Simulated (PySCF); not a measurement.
# H3NOZn (SMILES [NH2][Zn][OH]) at HF/def2-SVP (seminumerical exchange, max memory mb 1860)

Aim: the vertical ionisation energy of H3NOZn at HF/def2-SVP (seminumerical exchange, max memory mb 1860), from 2 runs. Input form: a Python script.

Program for the calculation: PySCF 2.14.0.

### 1 The structure to begin with

H3NOZn: 6 atoms, total charge 0, spin state singlet. SMILES: `[NH2][Zn][OH]`. The shape is that of a PBE0-D4/def2-TZVP optimisation.

Bond lengths: N1–Zn2 1.810 Å, Zn2–O3 1.771 Å, N1–H4 1.011 Å, N1–H5 1.011 Å, O3–H6 0.958 Å. Angles: N1–Zn2–O3 172.0°, Zn2–N1–H4 116.1°, Zn2–N1–H5 116.1°, Zn2–O3–H6 115.2°, H4–N1–H5 107.7°.

### 2 The energy at HF/def2-SVP (seminumerical exchange, max memory mb 1860)

Contents of run.py:

```python
from pyscf import gto
from pyscf import sgx

molecule = gto.Mole()
molecule.atom = '''
N   -1.026300   0.100300  -1.006000
Zn   0.320200  -0.226600   0.158100
O    1.674700  -0.755000   1.169800
H   -0.917100   0.915100  -1.594000
H   -1.957200   0.126500  -0.612900
H    1.905600  -0.160300   1.884900
'''
molecule.max_memory = 1860
molecule.basis = 'def2-svp'
molecule.verbose = 4
molecule.build()

myscf = molecule.RHF()
myscf = sgx.sgx_fit(myscf, auxbasis='def2-universal-jfit')
myscf.max_cycle = 100
myscf.kernel()

e_tot = myscf.e_tot
print(f'total energy: {e_tot:.8f} hartree')
dip = myscf.dip_moment()
pop, q = myscf.mulliken_pop()
```

On the command line:

```sh
OMP_NUM_THREADS=1 python run.py
```

Standard output:

```text
PySCF version 2.14.0

[INPUT] num. atoms = 6
[INPUT] num. electrons = 48
[INPUT] charge = 0
[INPUT] spin (= nelec alpha-beta = 2S) = 0
[INPUT] symmetry False subgroup None
[INPUT] Mole.unit = angstrom
[INPUT] Symbol           X                Y                Z      unit          X                Y                Z       unit  Magmom
[INPUT]  1 N     -1.026300000000   0.100300000000  -1.006000000000 AA   -1.939425921641   0.189539530294  -1.901064481312 Bohr   0.0
[INPUT]  2 Zn     0.320200000000  -0.226600000000   0.158100000000 AA    0.605090305086  -0.428211939826   0.298765700294 Bohr   0.0
[INPUT]  3 O      1.674700000000  -0.755000000000   1.169800000000 AA    3.164724340809  -1.426743224047   2.210601620516 Bohr   0.0
[INPUT]  4 H     -0.917100000000   0.915100000000  -1.594000000000 AA   -1.733067828839   1.729288376589  -3.012223442557 Bohr   0.0
[INPUT]  5 H     -1.957200000000   0.126500000000  -0.612900000000 AA   -3.698571970999   0.239050354757  -1.158213141746 Bohr   0.0
[INPUT]  6 H      1.905600000000  -0.160300000000   1.884900000000 AA    3.601062102971  -0.302923097768   3.561944772193 Bohr   0.0

nuclear repulsion = 176.481732584473
number of shells = 32
number of NR pGTOs = 142
number of NR cGTOs = 74
basis = def2-svp
ecp = {}

******** <class 'pyscf.sgx.sgx.SGXRHF'> ********
method = SGXRHF
initial guess = minao
damping factor = 0
level_shift factor = 0
DIIS = <class 'pyscf.scf.diis.CDIIS'>
diis_start_cycle = 1
diis_space = 8
diis_damp = 0
SCF conv_tol = 1e-09
SCF conv_tol_grad = None
SCF max_cycles = 100
direct_scf = True
direct_scf_tol = 1e-13
tot grids = 20728
Set gradient conv threshold to 3.16228e-05
Initial guess from minao.
init E= -1908.10391541093
  HOMO = -0.296527700653598  LUMO = -0.0424055931731484  gap/eV = 6.91501
cycle= 1 E= -1908.43359113127  delta_E= -0.33  |g|= 0.617  |ddm|= 2.43
  HOMO = -0.321843557916034  LUMO = 0.0744109436716576  gap/eV = 10.78263
cycle= 2 E= -1908.48949254121  delta_E= -0.0559  |g|= 0.392  |ddm|= 0.727
  HOMO = -0.377568491934514  LUMO = 0.0705670945729961  gap/eV = 12.19439
cycle= 3 E= -1908.51784367608  delta_E= -0.0284  |g|= 0.0475  |ddm|= 0.274
  HOMO = -0.377408598701352  LUMO = 0.0719257120133552  gap/eV = 12.22701
cycle= 4 E= -1908.51867559339  delta_E= -0.000832  |g|= 0.016  |ddm|= 0.0705
  HOMO = -0.374072242365576  LUMO = 0.0723506001350867  gap/eV = 12.14778
cycle= 5 E= -1908.51877639153  delta_E= -0.000101  |g|= 0.00649  |ddm|= 0.0244
  HOMO = -0.374548970016873  LUMO = 0.0720484564417037  gap/eV = 12.15253
cycle= 6 E= -1908.51879339338  delta_E= -1.7e-05  |g|= 0.00176  |ddm|= 0.00992
  HOMO = -0.374758993499545  LUMO = 0.0719371869980749  gap/eV = 12.15522
cycle= 7 E= -1908.51879621401  delta_E= -2.82e-06  |g|= 0.000641  |ddm|= 0.00545
  HOMO = -0.374598617136551  LUMO = 0.0719268501207617  gap/eV = 12.15058
cycle= 8 E= -1908.5187963844  delta_E= -1.7e-07  |g|= 0.000202  |ddm|= 0.00123
  HOMO = -0.374645974773044  LUMO = 0.0719203310339287  gap/eV = 12.15169
cycle= 9 E= -1908.51879640592  delta_E= -2.15e-08  |g|= 6.29e-05  |ddm|= 0.000525
  HOMO = -0.374640357261854  LUMO = 0.0719206208067238  gap/eV = 12.15154
cycle= 10 E= -1908.51879640788  delta_E= -1.97e-09  |g|= 1.94e-05  |ddm|= 0.000186
  HOMO = -0.374642028298108  LUMO = 0.0719205895214303  gap/eV = 12.15159
cycle= 11 E= -1908.51879640684  delta_E= 1.05e-09  |g|= 4.08e-06  |ddm|= 7.11e-05
  HOMO = -0.374642628365929  LUMO = 0.0719205179950295  gap/eV = 12.15160
cycle= 12 E= -1908.51879640649  delta_E= 3.48e-10  |g|= 1.21e-06  |ddm|= 1.25e-05
  HOMO = -0.374642733493719  LUMO = 0.0719205131254022  gap/eV = 12.15160
Extra cycle  E= -1908.51879640644  delta_E= 5.05e-11  |g|= 7.09e-07  |ddm|= 2.48e-06
converged SCF energy = -1908.51879640644
total energy: -1908.51879641 hartree
Dipole moment(X, Y, Z, Debye): -1.19913,  2.71372,  0.89537
 ** Mulliken pop  **
pop of  0 N 1s            1.98985
pop of  0 N 2s            0.93968
pop of  0 N 3s            0.56643
pop of  0 N 2px           0.72465
pop of  0 N 2py           0.82544
pop of  0 N 2pz           0.79885
pop of  0 N 3px           0.48050
pop of  0 N 3py           0.68161
pop of  0 N 3pz           0.65463
pop of  0 N 3dxy          0.00055
pop of  0 N 3dyz          0.00310
pop of  0 N 3dz^2         0.00064
pop of  0 N 3dxz          0.00312
pop of  0 N 3dx2-y2       0.00530
pop of  1 Zn 1s           1.99995
pop of  1 Zn 2s           1.99983
pop of  1 Zn 3s           1.99719
pop of  1 Zn 4s           0.59085
pop of  1 Zn 5s          -0.00479
pop of  1 Zn 2px          1.99965
pop of  1 Zn 2py          1.99966
pop of  1 Zn 2pz          1.99965
pop of  1 Zn 3px          2.00058
pop of  1 Zn 3py          1.99879
pop of  1 Zn 3pz          1.99987
pop of  1 Zn 4px          0.20439
pop of  1 Zn 4py          0.10821
pop of  1 Zn 4pz          0.16884
pop of  1 Zn 3dxy         1.62157
pop of  1 Zn 3dyz         1.62252
pop of  1 Zn 3dz^2        1.62788
pop of  1 Zn 3dxz         1.58629
pop of  1 Zn 3dx2-y2      1.61439
pop of  1 Zn 4dxy         0.37460
pop of  1 Zn 4dyz         0.37558
pop of  1 Zn 4dz^2        0.37323
pop of  1 Zn 4dxz         0.38340
pop of  1 Zn 4dx2-y2      0.37707
pop of  1 Zn 4f-3         0.00002
pop of  1 Zn 4f-2         0.00004
pop of  1 Zn 4f-1         0.00001
pop of  1 Zn 4f+0         0.00002
pop of  1 Zn 4f+1         0.00004
pop of  1 Zn 4f+2         0.00006
pop of  1 Zn 4f+3         0.00002
pop of  2 O 1s            1.99089
pop of  2 O 2s            1.03331
pop of  2 O 3s            0.76142
pop of  2 O 2px           0.97600
pop of  2 O 2py           0.94502
pop of  2 O 2pz           0.89119
pop of  2 O 3px           0.77344
pop of  2 O 3py           0.73103
pop of  2 O 3pz           0.62948
pop of  2 O 3dxy          0.00114
pop of  2 O 3dyz          0.00368
pop of  2 O 3dz^2         0.00062
pop of  2 O 3dxz          0.00039
pop of  2 O 3dx2-y2       0.00155
pop of  3 H 1s            0.71082
pop of  3 H 2s            0.11731
pop of  3 H 2px           0.00947
pop of  3 H 2py           0.02122
pop of  3 H 2pz           0.01755
pop of  4 H 1s            0.71074
pop of  4 H 2s            0.11735
pop of  4 H 2px           0.02348
pop of  4 H 2py           0.01072
pop of  4 H 2pz           0.01404
pop of  5 H 1s            0.67722
pop of  5 H 2s            0.06668
pop of  5 H 2px           0.01783
pop of  5 H 2py           0.02520
pop of  5 H 2pz           0.02746
 ** Mulliken atomic charges  **
charge of    0N =     -0.67434
charge of    1Zn =      0.98059
charge of    2O =     -0.73916
charge of    3H =      0.12363
charge of    4H =      0.12368
charge of    5H =      0.18561
```

Wall time 15 s (1 thread of Arm Neoverse V2, shared host); peak memory 0.17 GiB.

### 3 The doublet cation at the same level

Contents of calc.py:

```python
from pyscf import gto, scf
from pyscf import sgx

mol = gto.M(
    atom='''
N       -1.026300       0.100300      -1.006000
Zn       0.320200      -0.226600       0.158100
O        1.674700      -0.755000       1.169800
H       -0.917100       0.915100      -1.594000
H       -1.957200       0.126500      -0.612900
H        1.905600      -0.160300       1.884900
''',
    charge=1,
    spin=1,
    basis='def2-svp',
    max_memory=1860,
    verbose=4,
)

myscf = scf.UHF(mol)
myscf = sgx.sgx_fit(myscf, auxbasis='def2-universal-jfit')
myscf.max_cycle = 100
myscf.kernel()

etot = myscf.e_tot
print('E(%s) = %.9f' % ('HF', etot))
dip = myscf.dip_moment()
pop, q = myscf.mulliken_pop()
```

On the command line:

```sh
OMP_NUM_THREADS=1 python calc.py
```

Standard output:

```text
PySCF version 2.14.0

[INPUT] num. atoms = 6
[INPUT] num. electrons = 47
[INPUT] charge = 1
[INPUT] spin (= nelec alpha-beta = 2S) = 1
[INPUT] symmetry False subgroup None
[INPUT] Mole.unit = angstrom
[INPUT] Symbol           X                Y                Z      unit          X                Y                Z       unit  Magmom
[INPUT]  1 N     -1.026300000000   0.100300000000  -1.006000000000 AA   -1.939425921641   0.189539530294  -1.901064481312 Bohr   0.0
[INPUT]  2 Zn     0.320200000000  -0.226600000000   0.158100000000 AA    0.605090305086  -0.428211939826   0.298765700294 Bohr   0.0
[INPUT]  3 O      1.674700000000  -0.755000000000   1.169800000000 AA    3.164724340809  -1.426743224047   2.210601620516 Bohr   0.0
[INPUT]  4 H     -0.917100000000   0.915100000000  -1.594000000000 AA   -1.733067828839   1.729288376589  -3.012223442557 Bohr   0.0
[INPUT]  5 H     -1.957200000000   0.126500000000  -0.612900000000 AA   -3.698571970999   0.239050354757  -1.158213141746 Bohr   0.0
[INPUT]  6 H      1.905600000000  -0.160300000000   1.884900000000 AA    3.601062102971  -0.302923097768   3.561944772193 Bohr   0.0

nuclear repulsion = 176.481732584473
number of shells = 32
number of NR pGTOs = 142
number of NR cGTOs = 74
basis = def2-svp
ecp = {}

******** <class 'pyscf.sgx.sgx.SGXUHF'> ********
method = SGXUHF
initial guess = minao
damping factor = 0
level_shift factor = 0
DIIS = <class 'pyscf.scf.diis.CDIIS'>
diis_start_cycle = 1
diis_space = 8
diis_damp = 0
SCF conv_tol = 1e-09
SCF conv_tol_grad = None
SCF max_cycles = 100
direct_scf = True
direct_scf_tol = 1e-13
number electrons alpha = 24  beta = 23
tot grids = 20728
Set gradient conv threshold to 3.16228e-05
init E= -1908.10391541093
[... the frontier-level lines of each cycle are left out ...]

[... 37 lines left out ...]
cycle= 11 E= -1908.23076017727  delta_E= -2.32e-07  |g|= 0.000115  |ddm|= 0.000936
cycle= 12 E= -1908.23076025478  delta_E= -7.75e-08  |g|= 3.76e-05  |ddm|= 0.00071
cycle= 13 E= -1908.23076026103  delta_E= -6.26e-09  |g|= 1.19e-05  |ddm|= 0.000211
cycle= 14 E= -1908.23076026141  delta_E= -3.79e-10  |g|= 5.42e-06  |ddm|= 3.09e-05
Extra cycle  E= -1908.23076026133  delta_E= 8.37e-11  |g|= 3.4e-06  |ddm|= 6.66e-06
converged SCF energy = -1908.23076026133  <S^2> = 0.75812188  2S+1 = 2.0081055
E(HF) = -1908.230760261

WARN: System has nonzero charge 1; the dipole moment is origin-dependent.
Location of origin: [0. 0. 0.]

Dipole moment(X, Y, Z, Debye): -4.80220,  2.98776, -2.69835
 ** Mulliken pop       alpha | beta **
pop of  0 N 1s        0.99520 | 0.99517
pop of  0 N 2s        0.54321 | 0.47731
pop of  0 N 3s        0.27706 | 0.23910
[... 71 lines of this table left out ...]
In total            24.00000 | 23.00000
 ** Mulliken atomic charges   ( Nelec_alpha | Nelec_beta ) **
charge of  0N =     -0.19995  (     4.16889      3.03106 )
charge of  1Zn =      1.15516  (    14.40692     14.43793 )
charge of  2O =     -0.66414  (     4.33550      4.32865 )
charge of  3H =      0.24170  (     0.35089      0.40740 )
charge of  4H =      0.24178  (     0.35085      0.40737 )
charge of  5H =      0.22545  (     0.38696      0.38760 )
```

It took 20 s on 1 thread of Arm Neoverse V2, shared host; peak memory 0.17 GiB.

### 4 Summary of results

At HF/def2-SVP (seminumerical exchange, max memory mb 1860):

```
                                          quantity           value
                      singlet H3NOZn: total energy  -1908.51880 Eh
                     singlet H3NOZn: dipole moment          3.10 D
                       singlet H3NOZn: HOMO energy       -10.19 eV
                       singlet H3NOZn: LUMO energy         1.96 eV
                     singlet H3NOZn: HOMO–LUMO gap        12.15 eV
                      doublet cation: total energy  -1908.23076 Eh
doublet cation: HOMO energy (highest over α and β)       -16.89 eV
 doublet cation: LUMO energy (lowest over α and β)        -6.07 eV
                              doublet cation: ⟨S²⟩           0.758
vertical ionisation energy (to the doublet cation)        7.838 eV
```

The vertical ionisation energy comes to 7.84 eV (181 kcal/mol). The negative HOMO energy of the first species, 10.19 eV, lies 2.36 eV above that difference. Mulliken charges (singlet H3NOZn) run from -0.74 on O3 to +0.98 on Zn2; they depend strongly on the basis.
